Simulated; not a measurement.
# Ga3BSb4: one candidate of a structure search, part 2 of 3

Aim: relax a trial structure of Ga3BSb4 and see where it ends.

DFT PBE, scalar-relativistic, plane waves, PAW. Earlier steps stand in the parts before.

## Step 3: Rough relaxation on the coarse mesh

Contents of input.yaml:

```yaml
crystal:
  lattice:
    - [4.01999801, 0.0, 0.0]
    - [0.0, 4.01999801, 0.0]
    - [0.0, 0.0, 11.3702714]
  atoms:
    - { symbol: Ga, position: [0.0, 0.0, 0.75] }
    - { symbol: Ga, position: [0.5, 0.5, 0.0] }
    - { symbol: Ga, position: [0.0, 0.0, 0.25] }
    - { symbol: B, position: [0.5, 0.5, 0.5] }
    - { symbol: Sb, position: [0.5, 0.0, 0.875] }
    - { symbol: Sb, position: [0.0, 0.5, 0.125] }
    - { symbol: Sb, position: [0.5, 0.0, 0.375] }
    - { symbol: Sb, position: [0.0, 0.5, 0.625] }
basis:
  ecutwfc: 420
kpoints:
  mp_grid: { grid: [4, 4, 2] }
hamiltonian:
  xc: pbe
scf:
  occupations: { method: gaussian, width: 0.1 }
  lower_state_search: "off"
output:
  forces: true
  stress: true
  eigenvalues: true
relax:
  adjacent_minimum: "off"
  f_tol: 0.04
  max_steps: 70
  cell: { stress_tol: 0.4 }
```

On the command line:

```
dft run input.yaml --threads 1 --pin off --max-ram 2560MiB --backend cpu --events-out ev --progress --plain --runs-dir out
```

Standard output:

```text
Warning: RAYON_NUM_THREADS=1 ignored (pool sized by the plan → 1); use --threads N
Engine: dft, x86_64-unknown-linux-gnu
Pseudopotentials: kind: paw
Pseudopotential: Ga, paw, valence charge 13, recommended cutoff 420 eV (normal), Ga.paw
Pseudopotential: B, paw, valence charge 3, recommended cutoff 420 eV (normal), B.paw
Pseudopotential: Sb, paw, valence charge 15, recommended cutoff 420 eV (normal), Sb.paw
Functional definition: PBE
  parameter kappa = 0.804
  parameter beta = 0.06672455060314922
  exchange = pbe_x(kappa = kappa, mu = beta*pi^2/3)
  correlation = pbe_c(beta = beta)
Crystal: 8 atoms, lattice volume = 183.748 Å³
Basis set: ecut = 420 eV, 3631 PW (Γ), exchange–correlation on 54×54×160 points (8 copies of the dense FFT grid, shifted against one another)
Bands: 62, of which v1, the nominal top of the filled ones, is band 51 counted from 1 (50 counted from 0)
Symmetry: 8 space group operations
Space group: P-4m2 (ITA 115), of the structure as read, at distance tolerance 5.7e-5 Å
k-points: 12 of 32
Non-local potential: Ga, projectors of the file, l = 0: 2, l = 1: 2, l = 2: 3, l = 3: 1
Non-local potential: B, projectors of the file, l = 0: 2, l = 1: 2, l = 2: 1
Non-local potential: Sb, projectors of the file, l = 0: 2, l = 1: 2, l = 2: 2, l = 3: 2
PAW form: soft (Blöchl's): semilocal exchange-correlation on the pseudo side does not see the compensation charge
PAW one-centre angular grid: Ga, 590 points (default); XC on 64 Gauss nodes
PAW one-centre angular grid: B, 110 points (default); XC on 64 Gauss nodes
PAW one-centre angular grid: Sb, 590 points (default); XC on 64 Gauss nodes
Initial density: superposition of atomic densities (neutral atoms: chi_scale 0, normalization atom), corrected by the library's trained network
Initial wavefunctions: pseudopotential atomic-orbital guess
Functional: x = pbe(κ = 0.804, μ = 0.2195149727645171), c = pbe(β = 0.06672455060314922)
SCF iter   1: F=—  HF=-37440.098597 eV  |F-HF|=—  |Δ(HF+E_count)|=         —  Δρ=1.97e-3  dr2=1.17e-2  ethr=1.77e-3  ⟨swp⟩=6.8  Hψ=2880  notcnv=0  defer=1
preconditioner: auto → Resta (q_TF=auto, 2.473 Å⁻¹)  ε∞=3.5  [insulator: Δε(μ)=0.373 eV  Ē_g=13.686 eV  σ=0.100 eV  W_gap=0.99  n_scr=56 (ndim 8)  ℏωp=21.6 eV  f_vac=0.030  D(μ)=0.03/eV (n_scr^D=0)  ε∞_Penn≈3.5]
SCF iter   2: F=—  HF=-37440.088693 eV  |F-HF|=—  |Δ(HF+E_count)|=   9.90e-3  Δρ=1.08e-3  dr2=2.42e-3  ethr=1.14e-5  ⟨swp⟩=2.0  Hψ=1463  notcnv=0  defer=3
SCF iter   3: F=—  HF=-37440.088418 eV  |F-HF|=—  |Δ(HF+E_count)|=   2.75e-4  Δρ=5.71e-4  dr2=8.06e-4  ethr=2.38e-6  ⟨swp⟩=2.0  Hψ=1019  notcnv=0  defer=3
SCF iter   4: F=—  HF=-37440.088710 eV  |F-HF|=—  |Δ(HF+E_count)|=   2.92e-4  Δρ=2.58e-4  dr2=1.65e-4  ethr=7.90e-7  ⟨swp⟩=2.3  Hψ=1142  notcnv=0  defer=3
SCF iter   5: F=—  HF=-37440.088754 eV  |F-HF|=—  |Δ(HF+E_count)|=   4.36e-5  Δρ=1.37e-4  dr2=3.32e-5  ethr=1.62e-7  ⟨swp⟩=2.0  Hψ=1053  notcnv=0  defer=3
SCF iter   6: F=—  HF=-37440.088769 eV  |F-HF|=—  |Δ(HF+E_count)|=   1.54e-5  Δρ=4.80e-5  dr2=1.10e-5  ethr=3.26e-8  ⟨swp⟩=2.0  Hψ=1295  notcnv=0  defer=3
SCF iter   7: F=—  HF=-37440.088770 eV  |F-HF|=—  |Δ(HF+E_count)|=   6.52e-7  Δρ=1.48e-5  dr2=6.56e-7  ethr=1.08e-8  ⟨swp⟩=2.0  Hψ=1056  notcnv=0  defer=3
SCF iter   8: F=-37440.088771 eV  HF=-37440.088771 eV  |F-HF|=2.23e-8  |Δ(HF+E_count)|=   8.11e-7  Δρ=5.31e-6  dr2=6.90e-8  ethr=9.80e-11  ⟨swp⟩=8.1  Hψ=3336  notcnv=0
SCF 1 converged in 8 iterations: F = -37440.088771 eV  dr2 = 6.90e-8
relax step   1: F+E_penalty+E_count = -37440.08877060 eV  Δ(F+E_penalty+E_count) = +0.000e0 eV  max|allowed force component| = 3.182e0 eV/Å  Δτ_max = 0.0000 Å  P = +13.660 GPa  Ω = 183.748 Å³  (8 SCF iters, dr2 threshold 1.00e-7 eV, accepted)
Crystal: 8 atoms, lattice volume = 199.384 Å³
Basis set: ecut = 420 eV, 3887 PW (Γ), exchange–correlation on 54×54×160 points (8 copies of the dense FFT grid, shifted against one another)
Initial density: handed on by an earlier stage of this run
Initial wavefunctions: those handed on with the density
iter 1 solved again at ethr=9.74e-5 eV; its pass at ethr=3.10e-3 eV (dr2=9.93e-2 eV) is discarded
SCF iter   1: F=—  HF=-37441.702008 eV  |F-HF|=—  |Δ(HF+E_count)|=         —  Δρ=8.85e-3  dr2=1.01e-1  ethr=9.74e-5  ⟨swp⟩=1.3  Hψ=4149  notcnv=0
preconditioner: auto → LDOS  [insulator: Δε(μ)=0.155 eV  Ē_g=13.241 eV  σ=0.100 eV  W_gap=0.71  n_scr=56 (ndim 8)  ℏωp=20.7 eV  f_vac=0.066  D(μ)=0.62/eV (n_scr^D=2)  ε∞_Penn≈3.4  β→1.0]
SCF iter   2: F=—  HF=-37441.706243 eV  |F-HF|=—  |Δ(HF+E_count)|=   4.23e-3  Δρ=2.03e-3  dr2=1.98e-2  ethr=9.74e-5  ⟨swp⟩=2.4  Hψ=1352  notcnv=0
SCF iter   3: F=—  HF=-37441.703738 eV  |F-HF|=—  |Δ(HF+E_count)|=   2.50e-3  Δρ=1.11e-3  dr2=1.04e-2  ethr=1.94e-5  ⟨swp⟩=2.0  Hψ=1391  notcnv=0
SCF iter   4: F=—  HF=-37441.701644 eV  |F-HF|=—  |Δ(HF+E_count)|=   2.09e-3  Δρ=4.24e-4  dr2=1.00e-3  ethr=1.02e-5  ⟨swp⟩=2.7  Hψ=1211  notcnv=0
SCF iter   5: F=—  HF=-37441.701370 eV  |F-HF|=—  |Δ(HF+E_count)|=   2.75e-4  Δρ=1.01e-4  dr2=5.65e-5  ethr=9.85e-7  ⟨swp⟩=2.7  Hψ=1195  notcnv=0
SCF iter   6: F=—  HF=-37441.701374 eV  |F-HF|=—  |Δ(HF+E_count)|=   3.97e-6  Δρ=2.00e-5  dr2=1.65e-6  ethr=5.54e-8  ⟨swp⟩=2.0  Hψ=1045  notcnv=0
SCF iter   7: F=-37441.701374 eV  HF=-37441.701374 eV  |F-HF|=6.05e-8  |Δ(HF+E_count)|=   1.31e-7  Δρ=7.82e-6  dr2=8.10e-8  ethr=7.84e-10  ⟨swp⟩=8.9  Hψ=3744  notcnv=0
SCF 2 converged in 7 iterations: F = -37441.701374 eV  dr2 = 8.10e-8
relax step   2: F+E_penalty+E_count = -37441.70137386 eV  Δ(F+E_penalty+E_count) = -1.613e0 eV  max|allowed force component| = 5.032e-1 eV/Å  Δτ_max = 0.1948 Å  P = +4.834 GPa  Ω = 199.384 Å³  energy of the carried Pulay correction = -5.006e-3 eV  (7 SCF iters, dr2 threshold 8.00e-7 eV, accepted)
Crystal: 8 atoms, lattice volume = 213.772 Å³
Basis set: ecut = 420 eV, 4145 PW (Γ), exchange–correlation on 54×54×160 points (8 copies of the dense FFT grid, shifted against one another)
iter 1 solved again at ethr=1.06e-4 eV; its pass at ethr=3.10e-3 eV (dr2=1.08e-1 eV) is discarded
SCF iter   1: F=—  HF=-37441.999443 eV  |F-HF|=—  |Δ(HF+E_count)|=         —  Δρ=9.29e-3  dr2=1.09e-1  ethr=1.06e-4  ⟨swp⟩=1.8  Hψ=4170  notcnv=0
preconditioner: auto → LDOS  [insulator: Δε(μ)=0.210 eV  Ē_g=12.905 eV  σ=0.100 eV  W_gap=0.64  n_scr=56 (ndim 8)  ℏωp=20.0 eV  f_vac=0.081  D(μ)=1.09/eV (n_scr^D=2)  ε∞_Penn≈3.4  β→1.0]
SCF iter   2: F=—  HF=-37442.002832 eV  |F-HF|=—  |Δ(HF+E_count)|=   3.39e-3  Δρ=2.06e-3  dr2=2.39e-2  ethr=1.06e-4  ⟨swp⟩=2.9  Hψ=1239  notcnv=0
SCF iter   3: F=—  HF=-37441.998732 eV  |F-HF|=—  |Δ(HF+E_count)|=   4.10e-3  Δρ=7.50e-4  dr2=5.34e-3  ethr=2.34e-5  ⟨swp⟩=2.0  Hψ=1127  notcnv=0
SCF iter   4: F=—  HF=-37441.997832 eV  |F-HF|=—  |Δ(HF+E_count)|=   8.99e-4  Δρ=2.35e-4  dr2=3.52e-4  ethr=5.23e-6  ⟨swp⟩=2.2  Hψ=1211  notcnv=0
SCF iter   5: F=—  HF=-37441.997742 eV  |F-HF|=—  |Δ(HF+E_count)|=   9.07e-5  Δρ=5.97e-5  dr2=1.12e-5  ethr=3.45e-7  ⟨swp⟩=2.0  Hψ=1127  notcnv=0
SCF iter   6: F=—  HF=-37441.997741 eV  |F-HF|=—  |Δ(HF+E_count)|=   1.56e-7  Δρ=1.91e-5  dr2=1.25e-6  ethr=1.09e-8  ⟨swp⟩=2.0  Hψ=1323  notcnv=0
SCF iter   7: F=-37441.997742 eV  HF=-37441.997742 eV  |F-HF|=4.70e-8  |Δ(HF+E_count)|=   3.97e-7  Δρ=5.06e-6  dr2=6.82e-8  ethr=7.84e-10  ⟨swp⟩=8.8  Hψ=3691  notcnv=0
SCF 3 converged in 7 iterations: F = -37441.997742 eV  dr2 = 6.82e-8
relax step   3: F+E_penalty+E_count = -37441.99774189 eV  Δ(F+E_penalty+E_count) = -2.964e-1 eV  max|allowed force component| = 2.491e-1 eV/Å  Δτ_max = 0.1362 Å  P = +0.239 GPa  Ω = 213.772 Å³  energy of the carried Pulay correction = -9.266e-3 eV  (7 SCF iters, dr2 threshold 8.00e-7 eV, accepted)
Crystal: 8 atoms, lattice volume = 214.570 Å³
Basis set: ecut = 420 eV, 4159 PW (Γ), exchange–correlation on 54×54×160 points (8 copies of the dense FFT grid, shifted against one another)
iter 1 solved again at ethr=3.95e-6 eV; its pass at ethr=3.10e-3 eV (dr2=4.03e-3 eV) is discarded
SCF iter   1: F=—  HF=-37442.023860 eV  |F-HF|=—  |Δ(HF+E_count)|=         —  Δρ=1.65e-3  dr2=3.93e-3  ethr=3.95e-6  ⟨swp⟩=1.6  Hψ=4116  notcnv=0
preconditioner: auto → LDOS  [insulator: Δε(μ)=0.111 eV  Ē_g=12.908 eV  σ=0.100 eV  W_gap=0.55  n_scr=56 (ndim 8)  ℏωp=20.0 eV  f_vac=0.063  D(μ)=1.41/eV (n_scr^D=4)  ε∞_Penn≈3.4  β→1.0]
SCF iter   2: F=—  HF=-37442.024054 eV  |F-HF|=—  |Δ(HF+E_count)|=   1.95e-4  Δρ=3.86e-4  dr2=5.33e-4  ethr=3.86e-6  ⟨swp⟩=2.0  Hψ=1358  notcnv=0
SCF iter   3: F=—  HF=-37442.023955 eV  |F-HF|=—  |Δ(HF+E_count)|=   9.89e-5  Δρ=1.85e-4  dr2=1.15e-4  ethr=5.23e-7  ⟨swp⟩=2.0  Hψ=1355  notcnv=0
SCF iter   4: F=—  HF=-37442.023920 eV  |F-HF|=—  |Δ(HF+E_count)|=   3.54e-5  Δρ=2.83e-5  dr2=2.93e-6  ethr=1.13e-7  ⟨swp⟩=2.0  Hψ=1354  notcnv=0
SCF iter   5: F=-37442.023920 eV  HF=-37442.023920 eV  |F-HF|=1.50e-8  |Δ(HF+E_count)|=   4.32e-7  Δρ=6.87e-6  dr2=1.15e-7  ethr=7.84e-10  ⟨swp⟩=8.0  Hψ=3574  notcnv=0
SCF 4 converged in 5 iterations: F = -37442.023920 eV  dr2 = 1.15e-7
relax step   4: F+E_penalty+E_count = -37442.02391956 eV  Δ(F+E_penalty+E_count) = -2.618e-2 eV  max|allowed force component| = 7.846e-2 eV/Å  Δτ_max = 0.0189 Å  P = +0.050 GPa  Ω = 214.570 Å³  energy of the carried Pulay correction = -9.494e-3 eV  (5 SCF iters, dr2 threshold 8.00e-7 eV, accepted)
Crystal: 8 atoms, lattice volume = 214.728 Å³
iter 1 solved again at ethr=9.79e-8 eV; its pass at ethr=3.10e-3 eV (dr2=9.99e-5 eV) is discarded
SCF iter   1: F=—  HF=-37442.024889 eV  |F-HF|=—  |Δ(HF+E_count)|=         —  Δρ=3.40e-4  dr2=8.59e-5  ethr=9.79e-8  ⟨swp⟩=3.1  Hψ=3752  notcnv=0
preconditioner: auto → LDOS  [insulator: Δε(μ)=0.122 eV  Ē_g=12.904 eV  σ=0.100 eV  W_gap=0.57  n_scr=56 (ndim 8)  ℏωp=20.0 eV  f_vac=0.063  D(μ)=1.35/eV (n_scr^D=4)  ε∞_Penn≈3.4  β→1.0]
SCF iter   2: F=—  HF=-37442.024891 eV  |F-HF|=—  |Δ(HF+E_count)|=   2.16e-6  Δρ=6.58e-5  dr2=1.45e-5  ethr=8.42e-8  ⟨swp⟩=2.0  Hψ=1104  notcnv=0
SCF iter   3: F=—  HF=-37442.024888 eV  |F-HF|=—  |Δ(HF+E_count)|=   3.41e-6  Δρ=2.28e-5  dr2=3.21e-6  ethr=1.43e-8  ⟨swp⟩=2.0  Hψ=1357  notcnv=0
SCF iter   4: F=-37442.024887 eV  HF=-37442.024887 eV  |F-HF|=1.32e-7  |Δ(HF+E_count)|=   7.88e-7  Δρ=5.52e-6  dr2=1.46e-7  ethr=3.77e-10  ⟨swp⟩=4.9  Hψ=3874  notcnv=0
SCF 5 converged in 4 iterations: F = -37442.024887 eV  dr2 = 1.46e-7
relax step   5: F+E_penalty+E_count = -37442.02488681 eV  Δ(F+E_penalty+E_count) = -9.672e-4 eV  max|allowed force component| = 1.801e-2 eV/Å  Δτ_max = 0.0056 Å  P = +0.009 GPa  Ω = 214.728 Å³  energy of the carried Pulay correction = -9.538e-3 eV  (4 SCF iters, dr2 threshold 3.85e-7 eV, accepted)
Basis set: ecut = 420 eV, 4145 PW (Γ), exchange–correlation on 60×60×162 points (8 copies of the dense FFT grid, shifted against one another)
Initial wavefunctions: pseudopotential atomic-orbital guess (no wavefunctions were taken with the density)
iter 1 solved again at ethr=6.70e-7 eV; its pass at ethr=3.10e-3 eV (dr2=6.83e-4 eV) is discarded
SCF iter   1: F=—  HF=-37441.995756 eV  |F-HF|=—  |Δ(HF+E_count)|=         —  Δρ=1.00e-3  dr2=8.34e-5  ethr=6.70e-7  ⟨swp⟩=3.1  Hψ=4635  notcnv=0
preconditioner: auto → LDOS  [insulator: Δε(μ)=0.125 eV  Ē_g=12.907 eV  σ=0.100 eV  W_gap=0.59  n_scr=56 (ndim 8)  ℏωp=20.0 eV  f_vac=0.064  D(μ)=1.35/eV (n_scr^D=4)  ε∞_Penn≈3.4  β→1.0]
SCF iter   2: F=—  HF=-37442.035565 eV  |F-HF|=—  |Δ(HF+E_count)|=   3.98e-2  Δρ=8.10e-5  dr2=4.07e-5  ethr=8.17e-8  ⟨swp⟩=3.3  Hψ=1140  notcnv=0
SCF iter   3: F=—  HF=-37442.035513 eV  |F-HF|=—  |Δ(HF+E_count)|=   5.28e-5  Δρ=4.80e-5  dr2=3.72e-6  ethr=3.99e-8  ⟨swp⟩=2.0  Hψ=920  notcnv=0
SCF iter   4: F=—  HF=-37442.035600 eV  |F-HF|=—  |Δ(HF+E_count)|=   8.77e-5  Δρ=1.87e-5  dr2=1.75e-6  ethr=3.65e-9  ⟨swp⟩=2.0  Hψ=1238  notcnv=0
SCF iter   5: F=—  HF=-37442.035601 eV  |F-HF|=—  |Δ(HF+E_count)|=   3.93e-7  Δρ=5.75e-6  dr2=8.34e-8  ethr=1.71e-9  ⟨swp⟩=2.0  Hψ=1238  notcnv=0
SCF iter   6: F=-37442.035601 eV  HF=-37442.035601 eV  |F-HF|=8.00e-11  |Δ(HF+E_count)|=   2.46e-8  Δρ=1.30e-6  dr2=4.28e-9  ethr=5.02e-12  ⟨swp⟩=4.0  Hψ=3183  notcnv=0
SCF 6 converged in 6 iterations: F = -37442.035601 eV  dr2 = 4.28e-9
relax step   6: F+E_penalty+E_count = -37442.03560064 eV  Δ(F+E_penalty+E_count) = -1.071e-2 eV  max|allowed force component| = 1.770e-2 eV/Å  Δτ_max = 0.0000 Å  P = +0.039 GPa  Ω = 214.728 Å³  stress off target by 5.86e-2 GPa  SCF on the basis re-selected at this cell (its energy is not comparable with the rows above)  (6 SCF iters)
basis re-selected at this cell: Δ(F+E_penalty+E_count) = -1.071e-2 eV, ΔP = +0.031 GPa vs the last step (what re-selecting the basis moved, of the pressure what is left beyond the Pulay correction that the steps carried, after the strain that the cell walked since its last selection, with what the two solves' SCF thresholds leave and, on support functions, any second-order correction that the steps lacked; it is no measure of the basis error at this ecutwfc). The dense FFT grid was sized anew with the basis: this SCF ran on 30×30×81 points, the steps before it on 27×27×80, so part of this shift can come from that change (see relax.cell in the input reference). This SCF's stress stands 5.86e-2 GPa from its target on what of the cell is left free (relax.cell.stress_tol is 4.00e-1 GPa) and its largest allowed force component is 1.77e-2 eV/Å (relax.f_tol is 4.00e-2 eV/Å): within both
SCF converged after 6 iterations
Free energy (F): -37442.035601 eV
Harris-Foulkes:  -37442.035601 eV  (|F-HF|=8.00e-11)
Internal energy: -37442.028858 eV  (E = F + TS)
E sigma→0 (E₀):  -37442.032229 eV
Entropy (-TS):   -0.006743 eV (-0.843 meV/atom)
Fermi energy:    7.886495 eV
--- Per-component energies (eV) ---
  E_band       = -964.858973
  E_kinetic    = 1217.161358
  E_local      = -13559.721963  (includes V_loc(G=0)·N_el)
  E_nonlocal   = 2737.247149
  E_hartree    = 6226.954501
  E_xc         = -789.618025
  E_vxc        = -592.561568  (∫ρ·V_xc dr)
  E_paw        = -24349.981531  (= ΣΔE_a)
  E_vpaw       = -3220.889425  (= ΣTr[D̂ρ^β])
  E_aug_tail   = -0.000351  (compensation charges beyond the density's cutoff)
  E_ewald      = -8924.069996
  E_smearing   = -0.006743  (= −TS)
  E_closure    = 0.000000  (closes the sum)
  Σ components = -37442.035601   (vs F -37442.035601, Δ=0.00e0)
--- Forces (eV/Å), atoms counted from 1 ---
  atom   1  Ga    -0.00000000     0.00000000     0.01770043
  atom   2  Ga    -0.00000000     0.00000000     0.00000000
  atom   3  Ga    -0.00000000     0.00000000    -0.01770043
  atom   4  B     -0.00000000     0.00000000     0.00000000
  atom   5  Sb     0.00000000    -0.00000000    -0.00938296
  atom   6  Sb     0.00000000    -0.00000000     0.00938296
  atom   7  Sb     0.00000000    -0.00000000     0.01729894
  atom   8  Sb     0.00000000    -0.00000000    -0.01729894
  max |Σ_I F_I| component: 3.30e-16 eV/Å
--- Stress (GPa, compression-positive) ---
        0.029739       0.000000       0.000000
        0.000000       0.029739      -0.000000
        0.000000      -0.000000       0.058619
  P = ⅓ Tr σ = 0.0394 GPa (0.394 kbar)
--- Band table (eV; the first three rows and the last of 12) ---
  k-point 0: bands = ["-21.1508", "-21.1508", "-21.1422", "-21.1361", "-21.1354", "-21.1354", "-21.1339", "-21.1271", "-21.1142", "-21.1061", "-20.9144", "-20.9144", "-20.9118", "-20.9118", "-20.9082", "-20.9070", "-20.9018", "-20.9013", "-20.8848", "-20.8836", "-7.1971", "-7.1594", "-7.1581", "-7.1581", "-7.1520", "-7.1258", "-7.1255", "-7.1255", "-7.1192", "-7.1168", "-7.1168", "-7.0927", "-7.0916", "-7.0837", "-7.0837", "-3.9437", "-3.0569", "-2.8067", "-1.1910", "0.9153", "3.7766", "3.7801", "4.6943", "4.6943", "5.9987", "5.9987", "6.4414", "6.4414", "7.7140", "7.7965", "7.9387", "7.9387", "8.3504", "8.6138", "9.2712", "9.4765", "10.3152", "10.5271", "10.5271", "10.6708", "10.9798", "12.8834"]
  k-point 1: bands = ["-21.1508", "-21.1508", "-21.1422", "-21.1361", "-21.1354", "-21.1354", "-21.1339", "-21.1271", "-21.1142", "-21.1061", "-20.9144", "-20.9144", "-20.9118", "-20.9118", "-20.9083", "-20.9070", "-20.9018", "-20.9013", "-20.8848", "-20.8836", "-7.1972", "-7.1582", "-7.1581", "-7.1581", "-7.1532", "-7.1257", "-7.1254", "-7.1254", "-7.1192", "-7.1169", "-7.1169", "-7.0923", "-7.0920", "-7.0837", "-7.0837", "-3.8668", "-3.4326", "-2.0711", "-1.8197", "1.9177", "1.9871", "4.7167", "4.7167", "5.7507", "5.7597", "5.7597", "5.8265", "7.0144", "7.0144", "7.4395", "7.4395", "8.2196", "8.3109", "9.4117", "9.5702", "9.8568", "9.9910", "10.2327", "10.5376", "11.2005", "11.2005", "11.8085"]
  k-point 2: bands = ["-21.1505", "-21.1499", "-21.1406", "-21.1381", "-21.1375", "-21.1361", "-21.1298", "-21.1252", "-21.1130", "-21.1075", "-20.9150", "-20.9140", "-20.9132", "-20.9122", "-20.9060", "-20.9051", "-20.9006", "-20.9000", "-20.8853", "-20.8844", "-7.1938", "-7.1725", "-7.1568", "-7.1512", "-7.1469", "-7.1318", "-7.1290", "-7.1262", "-7.1216", "-7.1182", "-7.1164", "-7.0912", "-7.0887", "-7.0863", "-7.0859", "-3.5065", "-2.6878", "-2.4732", "-1.2920", "1.1079", "2.3151", "2.6777", "4.0587", "4.7740", "5.0250", "5.8627", "6.0330", "6.2801", "6.5134", "6.6654", "7.6091", "8.5180", "9.5234", "9.6970", "9.8154", "10.3639", "11.0060", "11.0114", "11.1648", "11.7549", "12.1404", "12.3153"]
  k-point 11: bands = ["-21.1561", "-21.1491", "-21.1430", "-21.1358", "-21.1358", "-21.1300", "-21.1205", "-21.1205", "-21.1127", "-21.1127", "-20.9174", "-20.9162", "-20.9130", "-20.9126", "-20.8986", "-20.8986", "-20.8976", "-20.8976", "-20.8868", "-20.8868", "-7.2035", "-7.2035", "-7.1460", "-7.1460", "-7.1406", "-7.1325", "-7.1325", "-7.1318", "-7.1223", "-7.1057", "-7.1051", "-7.0950", "-7.0943", "-7.0867", "-7.0856", "-1.3778", "-1.3778", "-1.0980", "-1.0980", "0.3714", "1.0838", "1.1866", "1.2204", "4.4443", "4.6766", "4.6766", "4.6835", "4.7731", "4.9178", "4.9570", "4.9570", "9.4406", "9.4907", "9.8221", "9.8928", "9.8928", "10.2713", "10.2713", "10.3350", "13.7493", "13.7493", "13.8586"]
--- Relaxed structure (5 steps of the walk, 5 accepted, 1 SCFs on fresh bases) ---
  F+E_penalty+E_count = -37442.03560064 eV   max|allowed force component| = 1.770e-2 eV/Å   (the final SCF, on the basis selected at the relaxed cell)
  cell:  # Å, volume = 214.7276 Å³
    - [4.234308417840013, 0.0, 1.7703895615664065e-32]
    - [0.0, 4.234308417840013, 0.0]
    - [5.007417851616561e-32, 0.0, 11.976305338381199]
  atoms:
    - { symbol: Ga, position: [-1.6236099761287525e-33, 0.0, 0.7341087130851472] }
    - { symbol: Ga, position: [0.5, 0.5, -8.552847072295026e-50] }
    - { symbol: Ga, position: [-1.4619180164278345e-33, 0.0, 0.26589128691485275] }
    - { symbol: B, position: [0.5, 0.5, 0.5] }
    - { symbol: Sb, position: [0.5, 0.0, 0.8667984498407133] }
    - { symbol: Sb, position: [8.204837665726286e-34, 0.5, 0.1332015501592865] }
    - { symbol: Sb, position: [0.5, 0.0, 0.39937912119535907] }
    - { symbol: Sb, position: [7.957808282849866e-34, 0.5, 0.6006208788046409] }
```

Wall time 2.5 min (1 thread of Intel Xeon at 2.50GHz (Skylake/Cascade Lake), shared host); peak memory 0.51 GiB.

Relaxation path:

```csv
step,energy from step 1 (eV/cell),largest force component (eV/Å),pressure (GPa),volume (Å³)
1,0.0000,3.1817,13.66,183.75
2,-1.6126,0.5032,4.83,199.38
3,-1.9090,0.2491,0.24,213.77
4,-1.9351,0.0785,0.05,214.57
5,-1.9361,0.0180,0.01,214.73
6,-1.9468,0.0177,0.04,214.73
```

Step 1 is the start. Step 6 repeats the geometry before it on a plane-wave basis chosen anew for that cell, so its energy need not be comparable with the rows above.

|  | before | after | change |
| --- | --- | --- | --- |
| a (Å) | 4.020 | 4.234 | +5.3 % |
| b (Å) | 4.020 | 4.234 | +5.3 % |
| c (Å) | 11.370 | 11.976 | +5.3 % |
| volume (Å³/atom) | 22.97 | 26.84 | +16.9 % |
| shortest distance (Å) | 2.462 | 2.436 | -1.0 % |
| space group (0.01 Å) | P-4m2 | P-4m2 | same |

The run keeps the 8 symmetry operations of the start, so it could not have lowered the symmetry.

[end of part 2 of 3]
